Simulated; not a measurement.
**Si3C: how the settings move a single-point run**

Aim: see which settings change the result for Si3C, by how much, and at what cost. The cell is built on a prototype (ordering on diamond) and needn't be the phase found in nature.

Method: reference: DFT, PBE, plane waves, PAW.

4 further runs of the same task are left out: 3 for a known fault of the program, 1 that didn't finish.

### 1 The system as given

The structure is tetragonal, space group P-4m2 (No. 115). Conventional cell: a = 3.432 Å, b = 3.432 Å, c = 5.000 Å, α = 90.00°, β = 90.00°, γ = 90.00°. C (site symmetry -4m2) is surrounded by 4 Si at 1.99 Å. Around Si (site symmetry 2mm) lie 2 C at 1.99 Å and 2 Si at 2.27 Å. Si (site symmetry -4m2) has 4 Si at 2.27 Å as nearest neighbours.

Structure file:

```xyz
4
Lattice="3.4318 0.0000 0.0000 0.0000 3.4318 0.0000 0.0000 0.0000 5.0004" Properties=species:S:1:pos:R:3 pbc="T T T"
C     0.0000    0.0000    0.0000
Si    0.0000    1.7159    1.0161
Si    1.7159    1.7159    2.5002
Si    1.7159    0.0000    3.9844
```

### 2 Baseline

Contents of input.yaml:

```yaml
crystal:
  lattice:
    - [3.4318102017, 0.0, 0.0]
    - [0.0, 3.4318102017, 0.0]
    - [0.0, 0.0, 5.0004336163]
  atoms:
    - { symbol: C, position: [0.0, 0.0, 0.0] }
    - { symbol: Si, position: [0.0, 0.5, 0.2031984776] }
    - { symbol: Si, position: [0.5, 0.5, 0.5] }
    - { symbol: Si, position: [0.5, 0.0, 0.7968015224] }
kpoints:
  mp_grid: { grid: [6, 6, 4] }
hamiltonian:
  xc: pbe
scf:
  occupations: { method: fermi_dirac, width: 0.02 }
  n_extra_bands: 5
output:
  forces: true
  stress: true
  eigenvalues: true
```

The run is started by

```
dft run input.yaml --threads 4 --pin off --max-ram 3686MiB --backend cpu --events-out ev --progress --plain --runs-dir out
```

Standard output, cut to the lines that bear on the results:

```text
Warning: RAYON_NUM_THREADS=4 ignored (pool sized by the plan → 4); use --threads N
scf.n_extra_bands = 5 over 8 filled bands (N_el = 16.0): the run solves 13 bands
[...]
Pseudopotentials: kind: paw
Pseudopotential: C, paw, valence charge 4, recommended cutoff 420 eV (normal), C.paw
Pseudopotential: Si, paw, valence charge 4, recommended cutoff 420 eV (normal), Si.paw
Functional definition: PBE
[...]
Crystal: 4 atoms, lattice volume = 58.892 Å³
Basis set: ecut = 420 eV, 1141 PW (Γ), exchange–correlation on 48×48×72 points (8 copies of the dense FFT grid, shifted against one another)
Bands: 13, of which v1, the nominal top of the filled ones, is band 8 counted from 1 (7 counted from 0)
Symmetry: 8 space group operations
Space group: P-4m2 (ITA 115), of the structure as read, at distance tolerance 3.9e-5 Å
k-points: 30 of 144 (time reversal used)
[...]
SCF iter   1: F=—  HF=-2157.251510 eV  |F-HF|=—  |Δ(HF+E_count)|=         —  Δρ=5.35e-3  dr2=4.17e-2  ethr=1.77e-3  ⟨swp⟩=6.8  Hψ=2847  notcnv=0
[...]
SCF iter   6: F=-2157.243000 eV  HF=-2157.243000 eV  |F-HF|=1.75e-9  |Δ(HF+E_count)|=   1.72e-7  Δρ=2.39e-6  dr2=2.42e-9  ethr=6.25e-10  ⟨swp⟩=7.8  Hψ=1988  notcnv=0
[...]
SCF converged after 6 iterations
Free energy (F): -2157.243000 eV
[...]
E sigma→0 (E₀):  -2157.242552 eV
Entropy (-TS):   -0.000897 eV (-0.224 meV/atom)
Fermi energy:    8.480866 eV
[...]
--- Forces (eV/Å), atoms counted from 1 ---
  atom   1  C     -0.00000000     0.00000000     0.00000000
  atom   2  Si     0.00000000    -0.00000000    -0.28137078
  atom   3  Si    -0.00000000     0.00000000     0.00000000
  atom   4  Si     0.00000000    -0.00000000     0.28137078
[...]
--- Stress (GPa, compression-positive) ---
        1.517831       0.000000       0.000000
        0.000000       1.517831       0.000000
        0.000000       0.000000       1.935758
  P = ⅓ Tr σ = 1.6571 GPa (16.571 kbar)
--- Band table (eV; the first three rows and the last of 30) ---
  k-point 0: bands = ["-6.2633", "-1.2455", "-0.1602", "4.0738", "4.0738", "7.5948", "7.6419", "8.6120", "8.6120", "9.6639", "11.8034", "11.8034", "11.8215"]
[...]
```

Run time: 1.3 s. Hardware: 4 threads of an Arm CPU, shared host; peak memory 0.33 GiB.

### 3 Changing settings: mixing.ndim 1

Changes to input.yaml since step 2:

```diff
@@ -17,2 +17,4 @@
   n_extra_bands: 5
+  mixing: { ndim: 1 }
+  max_iter: 59
 output:
```

The run is started by

```
dft run input.yaml --threads 4 --pin off --max-ram 3686MiB --backend cpu --events-out ev --progress --plain --runs-dir out
```

Standard output, cut to the lines that bear on the results:

```text
Warning: RAYON_NUM_THREADS=4 ignored (pool sized by the plan → 4); use --threads N
scf.n_extra_bands = 5 over 8 filled bands (N_el = 16.0): the run solves 13 bands
[...]
[... 4 set-up lines as earlier in the session ...]
[...]
Crystal: 4 atoms, lattice volume = 58.892 Å³
Basis set: ecut = 420 eV, 1141 PW (Γ), exchange–correlation on 48×48×72 points (8 copies of the dense FFT grid, shifted against one another)
Bands: 13, of which v1, the nominal top of the filled ones, is band 8 counted from 1 (7 counted from 0)
[... 2 set-up lines as earlier in the session ...]
k-points: 30 of 144 (time reversal used)
[...]
SCF iter  17: F=-2157.243000 eV  HF=-2157.243000 eV  |F-HF|=2.84e-9  |Δ(HF+E_count)|=   3.61e-9  Δρ=2.16e-6  dr2=3.53e-9  ethr=4.86e-11  ⟨swp⟩=5.5  Hψ=1522  notcnv=0
[...]
SCF converged after 17 iterations
Free energy (F): -2157.243000 eV
[...]
E sigma→0 (E₀):  -2157.242552 eV
Entropy (-TS):   -0.000897 eV (-0.224 meV/atom)
Fermi energy:    8.480855 eV
[...]
--- Forces (eV/Å), atoms counted from 1 ---
  atom   1  C     -0.00000000     0.00000000     0.00000000
  atom   2  Si     0.00000000    -0.00000000    -0.28138392
  atom   3  Si    -0.00000000     0.00000000     0.00000000
  atom   4  Si     0.00000000    -0.00000000     0.28138392
[...]
--- Stress (GPa, compression-positive) ---
        1.517761       0.000000       0.000000
        0.000000       1.517761       0.000000
        0.000000       0.000000       1.935707
  P = ⅓ Tr σ = 1.6571 GPa (16.571 kbar)
--- Band table (eV; the first three rows and the last of 30) ---
  k-point 0: bands = ["-6.2633", "-1.2455", "-0.1602", "4.0737", "4.0737", "7.5947", "7.6419", "8.6120", "8.6120", "9.6638", "11.8034", "11.8034", "11.8215"]
[...]
```

Wall time 1.9 s (4 threads of an Arm CPU, shared host); peak memory 0.32 GiB.

The changed mixing doesn't alter the result here (within 0.5 meV/atom). Cost: 17 SCF cycles against 6, 1.9 s against 1.3 s.

### 4 Changed: dr2_threshold 1.0e-12

Changes to input.yaml since step 2:

```diff
@@ -17,2 +17,4 @@
   n_extra_bands: 5
+  convergence: { dr2_threshold: 1.0e-12 }
+  max_iter: 66
 output:
```

The run is started by

```
dft run input.yaml --threads 4 --pin off --max-ram 3686MiB --backend cpu --events-out ev --progress --plain --runs-dir out
```

Standard output, cut to the lines that bear on the results:

```text
Warning: RAYON_NUM_THREADS=4 ignored (pool sized by the plan → 4); use --threads N
scf.n_extra_bands = 5 over 8 filled bands (N_el = 16.0): the run solves 13 bands
[...]
[... 4 set-up lines as earlier in the session ...]
[...]
Crystal: 4 atoms, lattice volume = 58.892 Å³
Basis set: ecut = 420 eV, 1141 PW (Γ), exchange–correlation on 48×48×72 points (8 copies of the dense FFT grid, shifted against one another)
Bands: 13, of which v1, the nominal top of the filled ones, is band 8 counted from 1 (7 counted from 0)
[... 2 set-up lines as earlier in the session ...]
k-points: 30 of 144 (time reversal used)
[...]
SCF iter   8: F=-2157.243000 eV  HF=-2157.243000 eV  |F-HF|=0.00e0  |Δ(HF+E_count)|=  1.50e-11  Δρ=4.35e-8  dr2=8.30e-13  ethr=1.00e-12  ⟨swp⟩=7.5  Hψ=2190  notcnv=0
[...]
SCF converged after 8 iterations
Free energy (F): -2157.243000 eV
[...]
E sigma→0 (E₀):  -2157.242552 eV
Entropy (-TS):   -0.000897 eV (-0.224 meV/atom)
Fermi energy:    8.480872 eV
[...]
--- Forces (eV/Å), atoms counted from 1 ---
  atom   1  C     -0.00000000     0.00000000     0.00000000
  atom   2  Si     0.00000000    -0.00000000    -0.28139008
  atom   3  Si    -0.00000000     0.00000000     0.00000000
  atom   4  Si     0.00000000    -0.00000000     0.28139008
[...]
--- Stress (GPa, compression-positive) ---
        1.517702       0.000000       0.000000
        0.000000       1.517702       0.000000
        0.000000       0.000000       1.935650
  P = ⅓ Tr σ = 1.6570 GPa (16.570 kbar)
--- Band table (eV; the first three rows and the last of 30) ---
  k-point 0: bands = ["-6.2633", "-1.2455", "-0.1602", "4.0737", "4.0737", "7.5948", "7.6419", "8.6120", "8.6120", "9.6639", "11.8034", "11.8034", "11.8215"]
[...]
```

Wall time 1.5 s (4 threads of an Arm CPU, shared host); peak memory 0.33 GiB.

The changed convergence setting doesn't alter the result here (within 0.5 meV/atom). Cost: 8 SCF cycles against 6.

### 5 Changing settings: ecutwfc 500

Changes to input.yaml since step 2:

```diff
@@ -21 +21,3 @@
   eigenvalues: true
+basis:
+  ecutwfc: 500
```

The run is started by

```
dft run input.yaml --threads 4 --pin off --max-ram 3686MiB --backend cpu --events-out ev --progress --plain --runs-dir out
```

Standard output, cut to the lines that bear on the results:

```text
Warning: RAYON_NUM_THREADS=4 ignored (pool sized by the plan → 4); use --threads N
scf.n_extra_bands = 5 over 8 filled bands (N_el = 16.0): the run solves 13 bands
[...]
[... 4 set-up lines as earlier in the session ...]
[...]
Crystal: 4 atoms, lattice volume = 58.892 Å³
Basis set: ecut = 500 eV, 1491 PW (Γ), exchange–correlation on 54×54×80 points (8 copies of the dense FFT grid, shifted against one another)
Bands: 13, of which v1, the nominal top of the filled ones, is band 8 counted from 1 (7 counted from 0)
[... 2 set-up lines as earlier in the session ...]
k-points: 30 of 144 (time reversal used)
[...]
SCF iter   6: F=-2157.246069 eV  HF=-2157.246069 eV  |F-HF|=2.02e-9  |Δ(HF+E_count)|=   1.71e-7  Δρ=2.43e-6  dr2=2.44e-9  ethr=6.25e-10  ⟨swp⟩=7.9  Hψ=2055  notcnv=0
[...]
SCF converged after 6 iterations
Free energy (F): -2157.246069 eV
[...]
E sigma→0 (E₀):  -2157.245621 eV
Entropy (-TS):   -0.000897 eV (-0.224 meV/atom)
Fermi energy:    8.481081 eV
[...]
--- Forces (eV/Å), atoms counted from 1 ---
  atom   1  C     -0.00000000     0.00000000     0.00000000
  atom   2  Si     0.00000000    -0.00000000    -0.28142896
  atom   3  Si    -0.00000000     0.00000000     0.00000000
  atom   4  Si     0.00000000    -0.00000000     0.28142896
[...]
--- Stress (GPa, compression-positive) ---
        1.517127       0.000000       0.000000
        0.000000       1.517127       0.000000
        0.000000       0.000000       1.933131
  P = ⅓ Tr σ = 1.6558 GPa (16.558 kbar)
--- Band table (eV; the first three rows and the last of 30) ---
  k-point 0: bands = ["-6.2629", "-1.2452", "-0.1602", "4.0737", "4.0737", "7.5945", "7.6422", "8.6120", "8.6120", "9.6638", "11.8032", "11.8032", "11.8214"]
[...]
```

It took 1.7 s on 4 threads of an Arm CPU, shared host; peak memory 0.36 GiB.

Changing the cutoff moves the energy by -0.8 meV/atom. More plane waves (500 against 420 eV) lower the energy, so the reference carries about that much basis error.

### 6 Changed: ecutwfc 600

Changes to input.yaml since step 2:

```diff
@@ -21 +21,3 @@
   eigenvalues: true
+basis:
+  ecutwfc: 600
```

The run is started by

```
dft run input.yaml --threads 4 --pin off --max-ram 3686MiB --backend cpu --events-out ev --progress --plain --runs-dir out
```

Standard output, cut to the lines that bear on the results:

```text
Warning: RAYON_NUM_THREADS=4 ignored (pool sized by the plan → 4); use --threads N
scf.n_extra_bands = 5 over 8 filled bands (N_el = 16.0): the run solves 13 bands
[...]
[... 4 set-up lines as earlier in the session ...]
[...]
Crystal: 4 atoms, lattice volume = 58.892 Å³
Basis set: ecut = 600 eV, 1939 PW (Γ), exchange–correlation on 60×60×80 points (8 copies of the dense FFT grid, shifted against one another)
Bands: 13, of which v1, the nominal top of the filled ones, is band 8 counted from 1 (7 counted from 0)
[... 2 set-up lines as earlier in the session ...]
k-points: 30 of 144 (time reversal used)
[...]
SCF iter   6: F=-2157.246432 eV  HF=-2157.246432 eV  |F-HF|=2.04e-9  |Δ(HF+E_count)|=   1.76e-7  Δρ=2.46e-6  dr2=2.51e-9  ethr=6.25e-10  ⟨swp⟩=7.9  Hψ=2021  notcnv=0
[...]
SCF converged after 6 iterations
Free energy (F): -2157.246432 eV
[...]
E sigma→0 (E₀):  -2157.245984 eV
Entropy (-TS):   -0.000897 eV (-0.224 meV/atom)
Fermi energy:    8.481037 eV
[...]
--- Forces (eV/Å), atoms counted from 1 ---
  atom   1  C      0.00000000     0.00000000     0.00000000
  atom   2  Si     0.00000000    -0.00000000    -0.28139925
  atom   3  Si    -0.00000000     0.00000000     0.00000000
  atom   4  Si     0.00000000    -0.00000000     0.28139925
[...]
--- Stress (GPa, compression-positive) ---
        1.515904       0.000000       0.000000
        0.000000       1.515904       0.000000
        0.000000       0.000000       1.931920
  P = ⅓ Tr σ = 1.6546 GPa (16.546 kbar)
--- Band table (eV; the first three rows and the last of 30) ---
  k-point 0: bands = ["-6.2629", "-1.2453", "-0.1602", "4.0736", "4.0736", "7.5944", "7.6422", "8.6119", "8.6119", "9.6637", "11.8032", "11.8032", "11.8214"]
[...]
```

Wall time 1.9 s (4 threads of an Arm CPU, shared host); peak memory 0.32 GiB.

Changing the cutoff moves the energy by -0.9 meV/atom. More plane waves (600 against 420 eV) lower the energy, so the reference carries about that much basis error. Cost: 1.9 s against 1.3 s.

(Part 1 of 2 ends here.)
